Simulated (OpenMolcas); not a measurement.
# Cr²⁺ among point charges: CASSCF levels and susceptibility

How does a field of 5 point charges split the states of Cr²⁺, and what χT follows?

Method: state-averaged CASSCF, spin-orbit coupling by RASSI with atomic mean-field integrals. Code: OpenMolcas 26.06.

1 further run of the same task is left out (it didn't finish).

## 1. The system

```
Species                           : Cr²⁺ (chromium, Z = 24, 22 electrons)
Basis                             : ANO-RCC-VDZP [5s4p2d1f], 34 functions
Scalar Hamiltonian                : DKH2, point nucleus
Inactive shells                   : 1s 2s 2p 3s 3p
Active space                      : 4 electrons in 5 orbitals (3d)
Some configurations of this space : 3d4
Orbitals                          : optimised for each spin and parity, averaged over all roots
```

The outer shells:

3d4
```
3d [↑ ][↑ ][↑ ][↑ ][  ]
```

The ion sits among 5 point charges of -2.5 e arranged as a trigonal bipyramid (D3h), 2.01 Å from the ion, with the axial distance 1.829 Å. The active orbitals were held to one l.

The work runs as a chain of OpenMolcas steps in one folder; each step below is one input file. Labels, J, g values, rates, χT and fits are worked out afterwards by a script from the matrices that RASSI stores.

## 2. GATEWAY and SEWARD: basis and integrals

Contents of a.inp:

```
&GATEWAY
Coord
1

Cr 0.0 0.0 0.0
Basis=ANO-RCC-VDZP
Group=NoSym
NoMove
AngMom=0.0 0.0 0.0
AMFI
XField
5 Angstrom 0
2.010000 0.000000 0.000000 -2.500000
-1.005000 1.740711 0.000000 -2.500000
-1.005000 -1.740711 0.000000 -2.500000
0.000000 0.000000 1.829100 -2.500000
0.000000 0.000000 -1.829100 -2.500000
&SEWARD
```

Run with:

```sh
$ OMP_NUM_THREADS=1 MOLCAS_MEM=1689 MOLCAS_PROJECT=a pymolcas a.inp > a.log
```

Output:

```text
Basis set label: CR.ANO-RCC...5S4P2D1F.

      Electronic valence basis set:
      ------------------
      Associated Effective Charge  24.000000 au
      Associated Actual Charge     24.000000 au
      Nuclear Model: Point charge

      Shell  nPrim  nBasis  Cartesian Spherical Contaminant
         s      21       5        X
         p      15       4        X
         d      10       2                 X
         f       6       1                 X
                  Relativistic Douglas-Kroll-Hess integrals:
                    - DKH order of Hamiltonian: 2
                    - DKH order of Properties : 0
                  Atomic mean-field integrals
```

## 3. Reference wave functions, quintets, 5 roots

Contents of a.inp:

```
&RASSCF
FileOrb=start.orb
Symmetry=1
Spin=5
nActEl=4 0 0
Inactive=9
Ras2=5
CIRoot=5 5 1
SDav=5
CIMx=300
Iter=120 100
PrWF=0.3
OrbListing=Nothing
MaxOrb=0
SupSym
1
10 10 11 12 13 14 23 24 25 26 27
>>> COPY $Project.JobIph JOB001
```

start.orb holds the contracted functions of the basis, ordered by shell, or the orbitals of the step before.

Output, shortened:

```text
[...]
      Number of active orbitals                  5
[...]
      Spin quantum number                      2.0
[...]
      Active orbitals                            5
[...]
      Number of CSFs                             5
      Number of root(s) required                 5
[...]
      Convergence after  9 iterations
[...]
      Natural orbitals and occupation numbers for root  1
      sym 1:   1.000000   1.000000   0.000000   1.000000   1.000000
      Natural orbitals and occupation numbers for root  2
      sym 1:   1.000000   0.000000   1.000000   1.000000   1.000000
      Natural orbitals and occupation numbers for root  3
      sym 1:   1.000000   1.000000   1.000000   0.000000   1.000000
::    RASSCF root number  1 Total energy:  -1055.77559296
::    RASSCF root number  2 Total energy:  -1055.71881988
::    RASSCF root number  3 Total energy:  -1055.71881988
::    RASSCF root number  4 Total energy:  -1055.70428115
::    RASSCF root number  5 Total energy:  -1055.70428115
```

## 4. Reference wave functions, triplets, 45 roots

Contents of a.inp:

```
&RASSCF
FileOrb=start.orb
Symmetry=1
Spin=3
nActEl=4 0 0
Inactive=9
Ras2=5
CIRoot=45 45 1
SDav=45
CIMx=300
Iter=120 100
PrWF=0.3
OrbListing=Nothing
MaxOrb=0
SupSym
1
10 10 11 12 13 14 23 24 25 26 27
>>> COPY $Project.JobIph JOB002
```

Output, shortened:

```text
[...]
      Number of active orbitals                  5
[...]
      Spin quantum number                      1.0
[...]
      Active orbitals                            5
[...]
      Number of CSFs                            45
      Number of root(s) required                45
[...]
      Convergence after  8 iterations
[...]
      Natural orbitals and occupation numbers for root  1
      sym 1:   0.989560   1.000000   0.020880   1.000000   0.989560
      Natural orbitals and occupation numbers for root  2
      sym 1:   0.989560   1.000000   0.020880   1.000000   0.989560
      Natural orbitals and occupation numbers for root  3
      sym 1:   0.819736   1.172132   0.016264   1.172132   0.819736
::    RASSCF root number  1 Total energy:  -1055.68284450
::    RASSCF root number  2 Total energy:  -1055.68284450
::    RASSCF root number  3 Total energy:  -1055.68105453
[...]
::    RASSCF root number 27 Total energy:  -1055.60183432
::    RASSCF root number 28 Total energy:  -1055.58772208
::    RASSCF root number 29 Total energy:  -1055.58772208
::    RASSCF root number 30 Total energy:  -1055.57700798
```

## 5. CASSCF: singlets, 50 roots

Contents of a.inp:

```
&RASSCF
FileOrb=start.orb
Symmetry=1
Spin=1
nActEl=4 0 0
Inactive=9
Ras2=5
CIRoot=50 50 1
SDav=50
CIMx=300
Iter=120 100
PrWF=0.3
OrbListing=Nothing
MaxOrb=0
SupSym
1
10 10 11 12 13 14 23 24 25 26 27
>>> COPY $Project.JobIph JOB003
```

Output, shortened:

```text
[...]
      Number of active orbitals                  5
[...]
      Spin quantum number                      0.0
[...]
      Active orbitals                            5
[...]
      Number of CSFs                            50
      Number of root(s) required                50
[...]
      Convergence after  7 iterations
[...]
      Natural orbitals and occupation numbers for root  1
      sym 1:   1.000000   1.000000   0.000000   1.000000   1.000000
      Natural orbitals and occupation numbers for root  2
      sym 1:   1.000000   1.000000   0.000000   1.000000   1.000000
      Natural orbitals and occupation numbers for root  3
      sym 1:   0.823151   1.164705   0.024288   1.164705   0.823151
::    RASSCF root number  1 Total energy:  -1055.64854154
::    RASSCF root number  2 Total energy:  -1055.64854154
::    RASSCF root number  3 Total energy:  -1055.63605900
[...]
::    RASSCF root number 27 Total energy:  -1055.54081034
::    RASSCF root number 28 Total energy:  -1055.53319066
::    RASSCF root number 29 Total energy:  -1055.52985779
::    RASSCF root number 30 Total energy:  -1055.52985779
```

## 6. State interaction with spin-orbit coupling

Contents of a.inp:

```
&RASSI
NrOfJobIphs=3 5 45 50
1 2 3 4 5
1 2 3 4 5 6 7 8 9 10 11 12 13 14 15 16 17 18 19 20 21 22 23 24 25 26 27
28 29 30 31 32 33 34 35 36 37 38 39 40 41 42 43 44 45
1 2 3 4 5 6 7 8 9 10 11 12 13 14 15 16 17 18 19 20 21 22 23 24 25 26 27
28 29 30 31 32 33 34 35 36 37 38 39 40 41 42 43 44 45 46 47 48 49 50
IphNames
JOB001
JOB002
JOB003
EJob
SpinOrbit
DIPRint=1.0
SOCoupling=1000.0
Subsets=2
Property=9
'ANGMOM' 1 'ANGMOM' 2 'ANGMOM' 3 'MLTPL  1' 1 'MLTPL  1' 2 'MLTPL  1' 3
'AMFI' 1 'AMFI' 2 'AMFI' 3
SOProperty=3
'ANGMOM' 1 'ANGMOM' 2 'ANGMOM' 3
```

Output, shortened:

```text
SPIN-FREE ENERGIES:
  (Shifted by EMIN (a.u.) =      -1055.7755929572)
 SF State       Relative EMIN(au)   Rel lowest level(eV)    D:o, cm**(-1)      L_eff
     1             0.0000000000        0.0000000000              0.0000         2.0
     2             0.0567730781        1.5448741567          12460.2504         2.0
     3             0.0567730781        1.5448741567          12460.2504         2.0
     4             0.0713118030        1.9404930140          15651.1317         2.0
     5             0.0713118055        1.9404930835          15651.1322         2.0
     6             0.0927484606        2.5238141841          20355.9342         4.7
     7             0.0927484606        2.5238141841          20355.9342         4.7
     8             0.0945384248        2.5725215926          20748.7859         4.6
     9             0.0945384248        2.5725215926          20748.7859         4.6
    10             0.1057767795        2.8783328029          23215.3197         2.1
[...]
Eigenvalues of complex Hamiltonian:
   -----------------------------------
  (Shifted by EMIN (a.u.) =      -1055.7755929572)
 SO State       Relative EMIN(au)   Rel lowest level(eV)    D:o, cm**(-1)     J-value
     1            -0.0000737590        0.0000000000              0.0000         2.9
     2            -0.0000644975        0.0002520187              2.0327         2.8
     3            -0.0000644975        0.0002520187              2.0327         2.8
     4            -0.0000367896        0.0010059886              8.1138         2.3
     5            -0.0000367896        0.0010059886              8.1138         2.3
     6             0.0562068182        1.5314725268          12352.1590         2.2
     7             0.0562068182        1.5314725268          12352.1590         2.2
     8             0.0564479690        1.5380345735          12405.0854         2.6
     9             0.0564559271        1.5382511243          12406.8320         2.7
    10             0.0567053508        1.5450382900          12461.5742         2.8
    11             0.0567053508        1.5450382900          12461.5742         2.8
[...]
```

These steps took 23 s in all on 1 thread, shared host.

States without spin-orbit coupling:

| state | degeneracy | E (cm-1) | free-ion L (%) |
| --- | --- | --- | --- |
| 5A1 | 1 | 0 | D (100) |
| 5E | 2 | 12460 | D (100) |
| 5E | 2 | 15651 | D (100) |
| 3E | 2 | 20356 | H (74) |
| triplet | 2 | 20749 | H (74) |
| 3A2 | 1 | 23215 | P (55) |
| 3E | 2 | 23282 | F (49) |
| 3E | 2 | 24549 | P (44) |
| 3A1 | 1 | 25757 | G (76) |
| singlet | 2 | 27885 | I (100) |
| 3E | 2 | 29079 | F (36) |
| 3A2 | 1 | 29101 | H (69) |
| 1A1 | 1 | 30624 | I (56) |
| 3E | 2 | 31398 | H (100) |
| triplet | 2 | 31766 | G (61) |
| 1E | 2 | 31838 | I (59) |
| singlet | 2 | 32357 | G (84) |
| 3E | 2 | 33073 | H (45) |
| 1E | 2 | 33349 | G (78) |
| 3E | 2 | 33397 | F (48) |
| 1A1 | 1 | 35359 | D (43) |
| 1E | 2 | 36415 | I (43) |
| 1E | 2 | 36601 | I (61) |
| 3E | 2 | 37146 | P (39) |

With spin-orbit coupling:

```
E (cm-1)  Degeneracy  Label  2S+1                g
     0.0           1     A1     5                 
     2.0           2      E     5   0.00 0.00 4.00
     8.1           2      E     5   0.00 0.00 8.01
   12352           2      E     5   0.00 0.00 6.01
   12405           1     A2     5                 
   12407           1     A1     5                 
   12462           2      E     5   0.00 0.00 2.00
   12518           2      E     5   0.00 0.00 6.00
   12576           2            5  0.00 0.00 10.00
   15411           2            5   0.00 0.00 4.00
   15541           2      E     5                 
   15664           2      E     5   0.00 0.00 4.00
   15781           2            5   0.00 0.00 8.00
   15892           2      E     5  0.00 0.00 12.00
   20351           2            3   0.00 0.00 4.00
   20357           2      E     3   0.00 0.00 8.00
   20371           2      E     3  0.00 0.00 12.00
   20713           2      E     3   0.00 0.00 2.00
   20755           2            3   0.00 0.00 6.00
   20810           2      E     3  0.00 0.00 10.01
   23109           1     A1     3                 
   23173           2      E     3   0.00 0.00 3.92
   23278           2      E     3   0.00 0.00 4.00
   23279           2      E     3   0.00 0.00 0.02
```

The table of states holds 24 of 58 computed; the rest, higher up, is left out. Labels of spin-orbit levels are those of the rotation subgroup (D3 for D3h). Principal g values are given for doublets only; a zero marks a field direction without first-order Zeeman splitting.

Powder χT (cm³ K/mol): 2.39 at 2 K, 2.77 at 5 K, 2.88 at 10 K, 2.93 at 20 K, 2.94 at 50 K, 2.95 at 100 K, 2.96 at 150 K, 2.96 at 200 K, 2.97 at 250 K, 2.97 at 300 K.

## 7. Summary of results

```
                                            quantity                            value
                                              method                           CASSCF
                              spin-free ground state  5A1, 1-fold in its orbital part
first state of the same spin within the active space                 5E at 12500 cm⁻¹
                                        lowest level                        1-fold A1
                                          next level                         2.0 cm⁻¹
                                         χT at 300 K                   2.97 cm³ K/mol
                           effective moment at 300 K                          4.87 μB
```

The spin-free ground state (5A1) comes to 100 % from free-ion D terms and keeps the highest spin of the shell. χT at 300 K is 2.97, against 3.01 cm³ K/mol for the spin alone; near agreement at one temperature doesn't show that the orbital moment is quenched. An active space of the d shell alone favours high spin; real ions in strong fields can be low spin. The field of point charges can differ much from that of real complexes. With metal d orbitals alone active, the gaps between spin states are rough; where two lie within a few thousand cm-1, their order is open. Point charges carry no covalency, so the field is a model and not that of real ligands.
